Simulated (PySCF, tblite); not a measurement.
**C₃H₄BF₃O₂: geometry, infrared bands and NMR shifts**

What infrared bands and NMR shifts should C₃H₄BF₃O₂ (`BO[C@@H]1[C@@H](F)OC1(F)F`) show?

The runs use tblite 0.8.0 and PySCF 2.14.0, with density-fitted response routines of our own; the level of theory stands in each step. All values are computed, except where a source is named. Atoms are numbered from 0 throughout.

### Step 1. Starting geometry

13 atoms, charge 0, multiplicity 1; geometry from: force field or distance geometry start.

Bonds of the start (Å): B0–O1 1.47, O1–C2 1.38, C2–C3 1.51, C3–F4 1.36, C3–O5 1.39, O5–C6 1.40, C6–F7 1.37, C6–F8 1.36, C6–C2 1.51, B0–H9 1.19, B0–H10 1.18, C2–H11 1.09, C3–H12 1.13.

### Step 2. Relaxing the molecule with GFN2-xTB

The job: settings as JSON, then the geometry in Å.

```
{"job": {"kind": "relax", "xc": "GFN2-xTB", "basis": "xTB"}, "charge": 0, "multiplicity": 1}
B      2.191700    -0.457000    -0.323000
O      0.865400    -0.888300     0.142600
C     -0.042100     0.103800    -0.152700
C     -0.843900     0.501300     1.067100
F     -1.048100     1.837600     1.200800
O     -1.966100    -0.133400     0.548600
C     -1.365000    -0.363900    -0.699700
F     -1.387800    -1.691400    -1.046300
F     -1.898100     0.500800    -1.607800
H      3.112000    -1.047900     0.139200
H      2.368900     0.668500    -0.635500
H      0.451800     0.937100    -0.662900
H     -0.443000     0.033100     2.011800
```

Command:

```bash
$ OMP_NUM_THREADS=1 python probes_run.py task.json out
```

This one command runs all jobs of the session in turn.

The program printed:

```text
step      E/eV     max force
  0    -871.36288    4.167
  1    -871.78754    2.207
  2    -871.97488    2.834
  3    -872.07559    0.993
  4    -872.15011    0.608
  5    -872.18377    0.591
  6    -872.21531    0.442
  7    -872.23366    0.408
  8    -872.24902    0.421
  9    -872.26261    0.402
 10    -872.27795    0.289
 11    -872.29005    0.227
 12    -872.29851    0.216
 13    -872.30533    0.223
 14    -872.31096    0.178
 15    -872.31479    0.154
 16    -872.31733    0.143
 17    -872.31945    0.138
 18    -872.32201    0.139
 19    -872.32525    0.163
 20    -872.32914    0.171
 21    -872.33318    0.165
 22    -872.33641    0.125
 23    -872.33854    0.130
 24    -872.34004    0.113
 25    -872.34109    0.070
 26    -872.34183    0.066
 27    -872.34233    0.049
 28    -872.34275    0.043
 29    -872.34318    0.058
 30    -872.34358    0.051
 31    -872.34391    0.037
 32    -872.34414    0.035
 33    -872.34437    0.050
 34    -872.34470    0.060
 35    -872.34527    0.058
 36    -872.34614    0.076
 37    -872.34719    0.095
 38    -872.34819    0.079
 39    -872.34902    0.058
 40    -872.34962    0.050
 41    -872.35001    0.036
 42    -872.35021    0.033
 43    -872.35033    0.032
 44    -872.35045    0.030
 45    -872.35060    0.031
 46    -872.35080    0.044
 47    -872.35103    0.038
 48    -872.35124    0.035
 49    -872.35142    0.038
 50    -872.35164    0.041
 51    -872.35197    0.059
 52    -872.35243    0.063
 53    -872.35297    0.070
 54    -872.35342    0.056
 55    -872.35371    0.038
 56    -872.35389    0.037
 57    -872.35403    0.028
 58    -872.35412    0.025
 59    -872.35420    0.028
 60    -872.35429    0.027
 61    -872.35440    0.032
 62    -872.35453    0.028
 63    -872.35463    0.023
 64    -872.35471    0.024
 65    -872.35481    0.025
 66    -872.35493    0.030
 67    -872.35506    0.041
 68    -872.35524    0.053
 69    -872.35549    0.065
 70    -872.35584    0.060
 71    -872.35630    0.071
 72    -872.35672    0.066
 73    -872.35709    0.049
 74    -872.35736    0.055
 75    -872.35777    0.095
 76    -872.35830    0.109
 77    -872.35880    0.078
 78    -872.35906    0.099
 79    -872.35929    0.039
 80    -872.35939    0.024
 81    -872.35952    0.040
 82    -872.35960    0.025
 83    -872.35969    0.022
 84    -872.35976    0.022
 85    -872.35979    0.016
 86    -872.35982    0.014
 87    -872.35985    0.012
 88    -872.35987    0.016
 89    -872.35989    0.010
 90    -872.35990    0.008
```

Step by step: (not every step is listed)

| step | energy from step 0 (eV) | largest force (eV/Å) |
| --- | --- | --- |
| 0 | 0.0000 | 4.1673 |
| 1 | -0.4247 | 2.2075 |
| 2 | -0.6120 | 2.8337 |
| 3 | -0.7127 | 0.9928 |
| 4 | -0.7872 | 0.6076 |
| 5 | -0.8209 | 0.5906 |
| 6 | -0.8524 | 0.4423 |
| 7 | -0.8708 | 0.4079 |
| 8 | -0.8861 | 0.4211 |
| 15 | -0.9519 | 0.1538 |
| 22 | -0.9735 | 0.1245 |
| 29 | -0.9803 | 0.0577 |
| 36 | -0.9833 | 0.0763 |
| 43 | -0.9874 | 0.0324 |
| 50 | -0.9888 | 0.0411 |
| 57 | -0.9911 | 0.0279 |
| 64 | -0.9918 | 0.0239 |
| 71 | -0.9934 | 0.0707 |
| 78 | -0.9962 | 0.0994 |
| 85 | -0.9969 | 0.0164 |
| 86 | -0.9969 | 0.0143 |
| 87 | -0.9970 | 0.0123 |
| 88 | -0.9970 | 0.0164 |
| 89 | -0.9970 | 0.0103 |
| 90 | -0.9970 | 0.0077 |

Distances of close pairs at the start and the end, largest changes first:

| bond | before (Å) | after (Å) | change (Å) |
| --- | --- | --- | --- |
| B0–O1 | 1.470 | 1.336 | -0.135 |
| C2–C6 | 1.506 | 1.550 | +0.044 |
| C3–H12 | 1.128 | 1.095 | -0.033 |
| C6–F7 | 1.372 | 1.340 | -0.033 |
| C2–C3 | 1.513 | 1.545 | +0.032 |
| C3–O5 | 1.390 | 1.416 | +0.026 |
| O5–C6 | 1.405 | 1.381 | -0.023 |
| B0–H9 | 1.187 | 1.166 | -0.021 |

The end geometry stands in the next job.

### Step 3. Vibrational analysis with GFN2-xTB

The job: settings as JSON, then the geometry in Å.

```
{"job": {"kind": "ir", "xc": "GFN2-xTB", "basis": "xTB"}, "charge": 0, "multiplicity": 1}
B      2.238744    -0.488805    -0.369380
O      1.067407    -0.531774     0.271001
C      0.006277     0.306691     0.008915
C     -0.992610     0.508703     1.170335
F     -1.221932     1.800959     1.482555
O     -2.050717    -0.041167     0.407553
C     -1.231269    -0.339621    -0.663334
F     -1.145760    -1.655073    -0.902149
F     -1.633073     0.216546    -1.816609
H      3.005478    -1.298661    -0.028108
H      2.466196     0.318176    -1.194826
H      0.287710     1.246834    -0.480313
H     -0.800839    -0.042322     2.096633
```

The program printed:

```text
mode    cm-1     km/mol
  1      32.4      0.10
  2      65.8      1.04
  3     162.3      4.22
  4     203.6      3.85
  5     272.7      7.03
  6     351.9      1.69
  7     377.7     16.36
  8     415.0     10.25
  9     435.6      8.36
 10     460.5      9.66
 11     573.1      7.78
 12     614.5     14.53
 13     684.0      8.48
 14     861.2     19.91
 15     884.3    112.81
 16     939.1     48.41
 17    1025.8    126.52
 18    1029.3     31.58
 19    1039.7    230.03
 20    1074.3     21.55
 21    1089.9    173.80
 22    1120.8    209.38
 23    1160.2     45.68
 24    1177.4     17.16
 25    1200.5     73.41
 26    1210.1    176.91
 27    1263.4     13.84
 28    1295.5    150.69
 29    1324.5    130.07
 30    2579.9    122.31
 31    2692.4     97.70
 32    2920.6     10.89
 33    2955.6     15.53
```

The strongest bands and the atoms that carry them (share of the mass-weighted mode):

| cm⁻¹ | km/mol | atoms |
| --- | --- | --- |
| 1026 | 126.5 | C6 26 %, C3 19 %, C2 15 %, F4 12 % |
| 1040 | 230.0 | C3 31 %, O5 20 %, C6 16 %, C2 13 % |
| 1090 | 173.8 | O5 19 %, C6 14 %, H12 12 %, C3 11 % |
| 1121 | 209.4 | C6 46 %, C3 14 % |
| 1210 | 176.9 | C6 61 %, H11 12 %, C2 11 % |
| 1296 | 150.7 | B0 27 %, H12 17 %, O1 16 %, H11 14 % |
| 1324 | 130.1 | C2 28 %, O1 22 %, B0 16 %, H11 15 % |
| 2580 | 122.3 | H10 90 % |

### Step 4. NMR shieldings: PBE0/pcSseg-1

The job, as its differences from that of step 3:

```diff
@@ -1,2 +1,2 @@
-{"job": {"kind": "ir", "xc": "GFN2-xTB", "basis": "xTB"}, "charge": 0, "multiplicity": 1}
+{"job": {"kind": "nmr", "xc": "PBE0", "basis": "pcSseg-1"}, "charge": 0, "multiplicity": 1}
 B      2.238744    -0.488805    -0.369380
```

Level: GIAO PBE0/pcSseg-1 NMR shielding, non-relativistic, gas phase.

The program printed:

```text
coarse grid: 12256 points
cycle   1  E = -590.5925710739  dE =  1.678e+00  |g| = 1.109e+00  |ddm| = 3.198e+00
cycle   2  E = -590.3212503309  dE =  2.713e-01  |g| = 1.720e+00  |ddm| = 1.521e+00
cycle   3  E = -590.7988258670  dE = -4.776e-01  |g| = 6.287e-02  |ddm| = 9.728e-01
cycle   4  E = -590.7991194591  dE = -2.936e-04  |g| = 5.155e-02  |ddm| = 6.475e-02
cycle   5  E = -590.7995502539  dE = -4.308e-04  |g| = 1.027e-02  |ddm| = 3.481e-02
cycle   6  E = -590.7995667513  dE = -1.650e-05  |g| = 2.781e-03  |ddm| = 8.499e-03
cycle   7  E = -590.7995683948  dE = -1.643e-06  |g| = 5.012e-04  |ddm| = 2.530e-03
final grid: 123552 points
cycle   8  E = -590.8928884715  dE = -4.879e-05  |g| = 1.279e-02  |ddm| = 2.788e-02
cycle   9  E = -590.8928537459  dE =  3.473e-05  |g| = 1.942e-02  |ddm| = 1.645e-02
cycle  10  E = -590.8929163898  dE = -6.264e-05  |g| = 8.515e-04  |ddm| = 1.020e-02
cycle  11  E = -590.8929165339  dE = -1.441e-07  |g| = 4.023e-04  |ddm| = 1.042e-03
cycle  12  E = -590.8929165587  dE = -2.481e-08  |g| = 1.050e-04  |ddm| = 3.152e-04
cycle  13  E = -590.8929165605  dE = -1.823e-09  |g| = 1.752e-05  |ddm| = 7.243e-05
cycle  14  E = -590.8929165606  dE = -4.911e-11  |g| = 6.583e-06  |ddm| = 1.634e-05
converged SCF energy = -590.8929165606

GIAO shielding tensors (ppm)
atom      isotropic    diamagn.    paramagn.     s11        s22        s33       span
  0 B       51.861     194.820    -142.958      9.432     46.804     99.347     89.915
  1 O      121.729     393.140    -271.411    -82.657    104.574    343.269    425.926
  2 C       94.425     246.159    -151.734     81.767     90.053    111.455     29.688
  3 C       74.724     244.504    -169.779     51.611     69.339    103.224     51.613
  4 F      315.793     469.030    -153.237    243.294    327.644    376.441    133.147
  5 O      149.815     398.413    -248.598    112.720    124.683    212.042     99.322
  6 C       59.294     247.418    -188.125     36.384     55.945     85.552     49.168
  7 F      272.665     472.557    -199.892    189.384    292.325    336.286    146.901
  8 F      247.599     472.202    -224.603    182.749    224.323    335.725    152.975
  9 H       26.655      30.137      -3.482     25.868     26.105     27.992      2.124
 10 H       26.473      30.499      -4.026     24.776     26.322     28.319      3.543
 11 H       26.737      30.335      -3.599     24.549     27.438     28.223      3.674
 12 H       25.440      28.147      -2.707     21.527     26.579     28.214      6.687
```

Wall time 32 s (1 thread of Arm Neoverse V1, shared host); peak memory 0.77 GiB.

The references, computed at this level on geometries of the same kind, shield at (ppm): ¹H TMS 31.72, ¹³C TMS 186.9, ¹⁹F CFCl3 170.9, ¹⁷O H2O 336.1, ¹¹B BF3·OEt2 100.1. Their shielding less the atom's gives the shift. The references are single molecules in the gas phase, so shifts against H2O, NH3, PH3, H3PO4 or CFCl3 are not on the usual liquid scales and can be off by tens of ppm. Atoms listed in one row are averaged.

| atoms | environment | σ (ppm) | δ (ppm) | δ scaled to CDCl3 |
| --- | --- | --- | --- | --- |
| C6 | fully substituted sp3 carbon bonded to 2 F and O | 59.3 | 127.6 | 122.7 |
| C3 | sp3 CH bonded to F and O | 74.7 | 112.2 | 107.6 |
| C2 | sp3 CH bonded to O | 94.4 | 92.5 | 88.4 |
| H12 | hydrogen on an sp3 CH bonded to F and O | 25.44 | 6.28 | 6.02 |
| H9, H10 | hydrogen on a boron bonded to O | 26.56 | 5.15 | – |
| H11 | hydrogen on an sp3 CH bonded to O | 26.74 | 4.98 | 4.80 |
| B0 | boron bonded to O, 2 H | 51.9 | 48.2 | – |
| O1 | oxygen bonded to C, B | 121.7 | 214.4 | – |
| O5 | ether oxygen | 149.8 | 186.3 | – |
| F8 | fluorine of a CF2 group | 247.6 | -76.7 | – |
| F7 | fluorine of a CF2 group | 272.7 | -101.7 | – |
| F4 | fluorine on an sp3 carbon | 315.8 | -144.8 | – |

The scaled column applies a straight-line fit of computed shieldings to shifts measured in CDCl3, and one for carbons that bear F (root-mean-square error 0.16 ppm for H, 1.9 ppm for C).

The run also stored atomic charges by several schemes (e):

| atoms | Mulliken | IAO | Hirshfeld | ESP fit |
| --- | --- | --- | --- | --- |
| B0 | 0.28 | 0.16 | 0.18 | 0.54 |
| O1 | -0.44 | -0.34 | -0.14 | -0.40 |
| C2 | -0.10 | 0.01 | 0.03 | -0.07 |
| C3 | 0.53 | 0.36 | 0.13 | 0.43 |
| F4 | -0.28 | -0.29 | -0.10 | -0.23 |
| O5 | -0.45 | -0.38 | -0.15 | -0.39 |
| C6 | 0.80 | 0.72 | 0.23 | 0.62 |
| F7 | -0.26 | -0.27 | -0.09 | -0.19 |
| F8 | -0.26 | -0.28 | -0.10 | -0.22 |

Mayer bond orders: B0–O1 1.22, O1–C2 0.86, C2–C3 0.97, C3–F4 0.98, C3–O5 0.95, O5–C6 1.02, C6–F7 1.02, C6–F8 1.00, C6–C2 0.94.

Ring of atoms C2, C3, O5, C6: NICS(0) -3.7, NICS(1) -1.4, NICS(1)zz 1.4 ppm (means of both faces).

Orbitals, density, ELF and potential are computed afterwards from the orbital file.

Frontier orbitals at PBE0/pcSseg-1, with the share of their density that lies nearest to each atom:

| orbital | energy (eV) | lies on |
| --- | --- | --- |
| HOMO | -9.43 | O1 27 %; H9, H10 about 24 % each; B0 10 % |
| LUMO | -0.99 | B0 48 %; H9, H10 about 16 % each; O1 14 % |

ELF in a plane through or near 4 of the atoms.

Ten even steps from '0' (0.00) to '9' (0.94):
```
0000000000000000000000000000
0000000000000000000000000000
0000000000000000000000000000
0000000000000000000000000000
0000000000000000000000000000
0000000000000001111110000000
0000022101341013542110000000
0000477524774136124100000000
0002899814978579216210000000
0002799591968547478864100000
0001467401877577264897200000
0000123313532598398986200000
0000000110000141252232000000
0000000000000023430000000000
0000000000000001221000000000
0000000000000000111000000000
0000000000000000000000000000
0000000000000000000000000000
0000000000000000000000000000
0000000000000000000000000000
```
The map spans 11.5 Å across and 9.2 Å up, centred on the molecule. Atoms in the plane (x, y in Å): B0 (-2.3, 0.2), C3 (1.3, 0.9), O5 (2.0, -0.3), C6 (0.9, -1.1).

On the surface of density 0.002 e/bohr³ the electrostatic potential runs from -0.88 V near O5 to 1.62 V near B0.

### Step 5. Results

| quantity | value |
| --- | --- |
| strongest single infrared mode (GFN2-xTB) | 1040 cm⁻¹, 230 km/mol |
| zero-point energy (GFN2-xTB) | 47.9 kcal/mol |
| ¹³C shifts against TMS (PBE0/pcSseg-1) | 127.6, 112.2, 92.5 ppm |
| ¹H shifts against TMS (PBE0/pcSseg-1, means over atoms taken as alike) | 6.28, 5.15, 4.98 ppm |
| ¹¹B shifts against BF3·OEt2 (PBE0/pcSseg-1) | 48.2 ppm |
| ¹⁷O shifts against H2O (PBE0/pcSseg-1) | 214.4, 186.3 ppm |
| ¹⁹F shifts against CFCl3 (PBE0/pcSseg-1) | -76.7, -101.7, -144.8 ppm |
| surface potential, least and greatest | -0.88 V and 1.62 V |

In words: The optimisation took 90 steps and gained 0.997 eV; among the close pairs (by a distance rule), B0–O1 changed most, from 1.470 to 1.336 Å. All 33 modes are real, so the xTB geometry is a minimum. The strongest single mode, at 1040 cm⁻¹, is spread over several atoms, C3, O5, C6, C2 among them. GFN2-xTB is a fitted tight-binding method: band positions and strengths are rough. Its intensities can rank the bands wrongly. H12 (hydrogen on an sp3 CH bonded to F and O) lies farthest downfield among hydrogen, at 6.28 ppm; its carbon carries F and O, which withdraws density. At PBE0/pcSseg-1: The largest span, 426 ppm, is at O1, where the paramagnetic term is -271 ppm. By nearest atom (PBE0/pcSseg-1), the HOMO sits on O1 27 %; H9, H10 about 24 % each and the LUMO on B0 48 %; H9, H10 about 16 % each.
